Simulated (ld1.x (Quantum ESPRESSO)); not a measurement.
# Fr: related potentials compared, part 2 of 2

Aim: generate and test one potential in full, then change a few of its settings and see what happens to hardness, ghosts and transferability.

ld1.x (Quantum ESPRESSO) 7.5; first potential PBE, scalar-relativistic. The steps go on from the part before.

### Step 4. Scattering by logarithmic derivatives

Taken from the files of the generation run. The phase is arctan(r·u′/u) with u = r·R, unwrapped, with energies in Ry. A pole is an energy at which the radial function vanishes at the test radius. The pseudo phase is shifted by a multiple of π to meet the all-electron one at the reference energy. Levels narrower than the energy grid can be missing from the poles. Where the grid stepped over a known ghost or core level, its pole and its step of π were put in at the level's energy. n/a: a narrow level or a reset projector energy made the automatic matching unsafe. The last column is the largest difference on the grid between −1 and +1 Ry.

```tsv
channel	radius (bohr)	reference (Ry)	poles AE	poles PS	window around the reference with phases within 0.05 rad (Ry)	largest difference near zero (rad)
s	4.44	-0.16	0.77, 4.15	-0.21, 0.80, 3.13	-0.2 to 1.6	3.131
p	4.44	-0.04	-0.85, 1.58	3.02	n/a	n/a
d	4.44	0.05	0.47, 2.99	0.47, 2.82	below 1.2	0.008
```

Phases (rad) along the scan:

| E (Ry) | s AE | s PS | d AE | d PS |
| --- | --- | --- | --- | --- |
| -2.00 | 1.415 | 4.534 | 1.409 | 1.409 |
| -1.52 | 1.365 | 4.500 | 1.384 | 1.384 |
| -1.04 | 1.301 | 4.435 | 1.342 | 1.342 |
| -0.56 | 1.125 | 4.251 | 1.244 | 1.244 |
| -0.08 | -0.357 | -0.342 | 0.537 | 0.537 |
| 0.40 | -1.433 | -1.418 | -1.524 | -1.525 |
| 0.88 | -1.599 | -1.592 | -1.761 | -1.769 |
| 1.36 | -1.707 | -1.718 | -2.288 | -2.412 |
| 1.84 | -1.906 | -2.160 | -4.314 | -4.387 |
| 2.32 | -3.455 | -4.440 | -4.597 | -4.623 |
| 2.80 | -4.471 | -4.654 | -4.688 | -4.710 |
| 3.28 | -4.615 | -4.734 | -4.747 | -4.777 |
| 3.76 | -4.678 | -4.809 | -4.810 | -4.873 |
| 4.24 | -4.720 | -4.973 | -4.929 | -5.286 |
| 4.72 | -4.757 | -6.842 | -5.695 | -7.490 |

### Step 5. Cutoff and ghost test in a Bessel basis

A separate test, outside the generator: the pseudo-atom's Hamiltonian at the reference potential is diagonalised in spherical Bessel functions j_l(qr) that vanish at 20 bohr, with q² up to the cutoff.

All-electron valence levels (Ry): 7s -0.1594, 7p -0.0445. The lowest levels of each channel (Ry) by cutoff; the last column sums, over occupied levels, occupation times the distance from the level at 400 Ry. A positive value at high cutoff is not a bound level.

| cutoff (Ry) | s #1 | s #2 | p #1 | d #1 | f #1 | Σ f·Δε (mRy) |
| --- | --- | --- | --- | --- | --- | --- |
| 6 | -0.2045 | -0.1597 | -0.0382 | -0.0151 | 0.0777 | 0.2 |
| 8 | -0.2084 | -0.1597 | -0.0397 | -0.0154 | 0.0777 | 0.1 |
| 10 | -0.2090 | -0.1598 | -0.0410 | -0.0154 | 0.0777 | 0.0 |
| 400 | -0.2096 | -0.1598 | -0.0437 | -0.0154 | 0.0777 | 0.0 |

The sum stays within 10 mRy from 6 Ry or less and within 1 mRy from 6 Ry or less. The sum leaves out empty levels, which can need more. Ghost test: ghost state, bound below the all-electron valence or empty levels of the same l: s at -2.85 eV.

### Step 6. Now with reference 6d0 7s0.5 7p0; waves 6d (bound, empty): rc 3.70 bohr

The input, Fr.in:

```
 &input
   title='Fr', zed=87., rel=1, dft='PBE', iswitch=3,
   config='[Rn] 6d0 7s0.5 7p0',
   nld=3, rlderiv=4.30, eminld=-2.0, emaxld=5.0, deld=0.02
 /
 &inputp
   pseudotype=2, tm=.true., lloc=2,
   nlcc=.true., rcore=2.20,
   file_pseudopw='Fr.UPF', file_wfcaegen='ae.wfc', file_wfcncgen='nc.wfc', file_beta='beta', file_chi='chi'
 /
3
7S  1  0   0.50   0.00  3.85  3.85  0.0
7P  2  1   0.00   0.00  3.95  3.95  0.0
6D  3  2   0.00   0.00  3.70  3.70  0.0
 &test
   configts(1)='6d0 7s0.5 7p0'
 /
```

The run is started by

```
ld1.x < Fr.in > Fr.out
```

Output in Fr.out (without the banner and most projector matrices):

```text
     Program LD1 v.7.5
     --------------------------- All-electron run ----------------------------

     Fr
     scalar relativistic calculation

     atomic number is 87.00
     dft =PBE   lsd =0 sic =0 latt =0  beta=0.20 tr2=1.0E-14
     Exchange-correlation= PBE
                           (   1   4   3   4   0   0   0)
     mesh =1287 r(mesh) = 100.39294 a.u. xmin = -7.00 dx = 0.01250
     1 Ry =  13.60569312 eV, c = 137.03599908

     n l     nl                  e(Ry)          e(Ha)          e(eV)
     1 0     1S 1( 2.00)     -7454.4388     -3727.2194   -101422.8072
     2 0     2S 1( 2.00)     -1363.8279      -681.9139    -18555.8236
     2 1     2P 1( 6.00)     -1152.3056      -576.1528    -15677.9160
     3 0     3S 1( 2.00)      -336.5534      -168.2767     -4579.0425
     3 1     3P 1( 6.00)      -276.9691      -138.4845     -3768.3563
     4 0     4S 1( 2.00)       -81.5661       -40.7831     -1109.7638
     4 1     4P 1( 6.00)       -62.0735       -31.0367      -844.5525
     3 2     3D 1(10.00)      -220.9547      -110.4773     -3006.2415
     5 0     5S 1( 2.00)       -16.4839        -8.2419      -224.2743
     5 1     5P 1( 6.00)       -10.7332        -5.3666      -146.0320
     4 2     4D 1(10.00)       -41.0021       -20.5010      -557.8614
     6 0     6S 1( 2.00)        -2.2738        -1.1369       -30.9361
     5 2     5D 1(10.00)        -4.4177        -2.2089       -60.1062
     4 3     4F 1(14.00)       -18.1295        -9.0648      -246.6649
     6 1     6P 1( 6.00)        -1.0775        -0.5388       -14.6605
     6 2     6D 1( 0.00)        -0.1465        -0.0732        -1.9928
     7 0     7S 1( 0.50)        -0.2944        -0.1472        -4.0060
     7 1     7P 1( 0.00)        -0.1475        -0.0737        -2.0062

     final scf error:  4.2E-15 reached in  24 iterations

     Etot =  -48517.095869 Ry,  -24258.547934 Ha, -660108.717608 eV

     Ekin =   55907.652193 Ry,   27953.826097 Ha,  760662.358970 eV
     Encl = -121903.764081 Ry,  -60951.882040 Ha,-1658585.204623 eV
     Eh   =   18334.664980 Ry,    9167.332490 Ha,  249455.825227 eV
     Exc  =    -855.648961 Ry,    -427.824480 Ha,  -11641.697183 eV

     normalization and overlap integrals

     s(1S/1S) =  1.000000  <r> =   0.0148  <r2> =    0.0003  r(max) =   0.0090
     s(2S/2S) =  1.000000  <r> =   0.0622  <r2> =    0.0046  r(max) =   0.0528
     s(2P/2P) =  1.000000  <r> =   0.0572  <r2> =    0.0040  r(max) =   0.0443
     s(3S/3S) =  1.000000  <r> =   0.1604  <r2> =    0.0295  r(max) =   0.1491
     s(3P/3P) =  1.000000  <r> =   0.1635  <r2> =    0.0310  r(max) =   0.1491
     s(4S/4S) =  1.000000  <r> =   0.3501  <r2> =    0.1382  r(max) =   0.3317
     s(4P/4P) =  1.000000  <r> =   0.3751  <r2> =    0.1597  r(max) =   0.3531
     s(3D/3D) =  1.000000  <r> =   0.1484  <r2> =    0.0258  r(max) =   0.1220
     s(5S/5S) =  1.000000  <r> =   0.7497  <r2> =    0.6283  r(max) =   0.7023
     s(5P/5P) =  1.000000  <r> =   0.8475  <r2> =    0.8069  r(max) =   0.7859
     s(4D/4D) =  1.000000  <r> =   0.3914  <r2> =    0.1764  r(max) =   0.3576
     s(6S/6S) =  1.000000  <r> =   1.7615  <r2> =    3.4793  r(max) =   1.5826
     s(5D/5D) =  1.000000  <r> =   1.0341  <r2> =    1.2212  r(max) =   0.9018
     s(4F/4F) =  1.000000  <r> =   0.3972  <r2> =    0.1863  r(max) =   0.3156
     s(6P/6P) =  1.000000  <r> =   2.2500  <r2> =    5.7414  r(max) =   1.9330
     s(6D/6D) =  1.000000  <r> =   5.0746  <r2> =   31.2468  r(max) =   3.6114
     s(7S/7S) =  1.000000  <r> =   5.0807  <r2> =   29.1838  r(max) =   4.3562
     s(7P/7P) =  1.000000  <r> =   7.2725  <r2> =   59.6473  r(max) =   6.2594

     ------------------------ End of All-electron run ------------------------

     --------------------- Generating NC pseudopotential ---------------------

      Generating local pot.: lloc=2, matching radius rcloc =   3.7000

      Computing core charge for nlcc:

       r > 2.22 : true rho core
       r < 2.22 : rho core = a sin(br)/r    a=   3.27  b=   1.12

      Integrated core pseudo-charge :   9.98

      Wfc   7S  rcut= 3.893  Using Troullier-Martins method

      Wfc   7P  rcut= 3.991  Using Troullier-Martins method

     ------------------- End of pseudopotential generation -------------------

     [... the all-electron block is printed once more ...]


     Computing logarithmic derivative in   4.27533
     Computing logarithmic derivative in   4.27533
     Computing the partial wave expansion
     R is outside the sphere for l=    0 j= 0.00
     R is outside the sphere for l=    1 j= 0.00
       no projector for channel:   2

     ---------------------- Testing the pseudopotential ----------------------

     Fr
     scalar relativistic calculation

     atomic number is 87.00   valence charge is  1.00
     dft =PBE   lsd =0 sic =0 latt =0  beta=0.20 tr2=1.0E-14
     mesh =1287 r(mesh) = 100.39294 xmin = -7.00 dx = 0.01250

     n l     nl             e AE (Ry)        e PS (Ry)    De AE-PS (Ry)
     3 2     6D   1( 0.00)       -0.14647       -0.14648        0.00000
     1 0     7S   1( 0.50)       -0.29443       -0.29443       -0.00000
     2 1     7P   1( 0.00)       -0.14746       -0.14746       -0.00000

     eps = 2.7E-15  iter =  3

     Etot =  -48517.095869 Ry,  -24258.547934 Ha, -660108.717608 eV
     Etotps =    -8.108345 Ry,      -4.054172 Ha,    -110.319648 eV

     Ekin =       0.054832 Ry,       0.027416 Ha,       0.746030 eV
     Encl =      -0.232318 Ry,      -0.116159 Ha,      -3.160843 eV
     Ehrt =       0.044244 Ry,       0.022122 Ha,       0.601971 eV
     Ecxc =      -8.052774 Ry,      -4.026387 Ha,    -109.563571 eV
     (Ecc =      -7.923643 Ry,      -3.961821 Ha,    -107.806652 eV)
     Epseu=       0.077671 Ry,       0.038835 Ha,       1.056765 eV

     ---------------------- End of pseudopotential test ----------------------
```

It took 2.7 s on 1 thread, shared host. This counts the later configuration tests of the new file too.

The new file went through the configuration test as well (its log is not shown).

The input, Fr.test.in:

```
 &input
   title='Fr', zed=87., rel=1, dft='PBE', iswitch=2,
   config='[Rn] 6d0 7s0.5 7p0'
 /
 &test
   file_pseudo='Fr.UPF', nconf=5,
   configts(1)='6d0 7s0.5 7p0',
   configts(2)='6d0 7s1 7p0',
   configts(3)='6d0 7s0 7p1',
   configts(4)='6d1 7s0 7p0',
   configts(5)='6d0.5 7s0.5 7p0'
 /
```

2 tests gave no usable energy difference (6d0 7s1 7p0; 6d0.5 7s0.5 7p0).

Excitation and ionisation energies from 6d0 7s0.5 7p0, with the error of the potential. The frozen-core shift comes from a second all-electron run, not shown, with the core orbitals held at their reference shape; it is that run's ΔE less the relaxed one.

| valence configuration | charge | ΔE all-electron (eV) | error AE − PS (meV) | frozen-core shift (meV) |
| --- | --- | --- | --- | --- |
| 6d0 7s0 7p1 | 0 | 0.073 | -2.9 | +3.0 |
| 6d1 7s0 7p0 | 0 | 0.393 | -2.4 | +3.2 |

Against the first potential, the loose cutoff stays at 6 Ry or less, the largest error in the tests that it solved is -2.9 meV (6d0 7s0 7p1) and a bound ghost remains (s).

### Step 7. Comparison

This closing draws on all 2 parts.

Cutoffs, loose and tight: the cutoffs (Ry, on a coarse ladder) from which the occupation-weighted sum of valence levels, in a spherical-Bessel basis at the reference potential, stays within 10 and 1 mRy of its value at 400 Ry; empty and scattering waves don't count. The number of plane waves in a given cell goes as the cutoff to the power 3/2; it is given for the loose cutoff, relative to the first potential. Test errors are all-electron less pseudo; runs with another core, reference, functional or relativity have tests of their own. The phase difference is the largest within 1 Ry of zero, over the channels with partial waves.

| change | outcome | cutoff, loose | cutoff, tight | plane waves, relative | bound ghosts | largest test error (meV) | phase difference near zero (rad) |
| --- | --- | --- | --- | --- | --- | --- | --- |
| first potential | generated | 6 Ry or less | 6 Ry or less | 1.00 | s | -3.1 (1 test unsolved) | 3.131 |
| reference 6d0 7s0.5 7p0; waves 6d (bound, empty): rc 3.70 bohr | generated | 6 Ry or less | 6 Ry or less | 1.00 | s | -2.9 (2 tests unsolved) | 3.125 |

**Reading.** 2 of the 2 potentials written have a bound ghost.

The first potential by itself. It has a bound ghost (s), a state that the atom doesn't have, and that rules the file out. By total energies transferability is very good where solved: the largest error is 3.1 meV on 1.6 eV, for 7s0 7p1. Atomic tests can pass in spite of a ghost, since they solve only for the levels asked. Of the tests 1 gave no usable energy difference, which is a warning in itself.
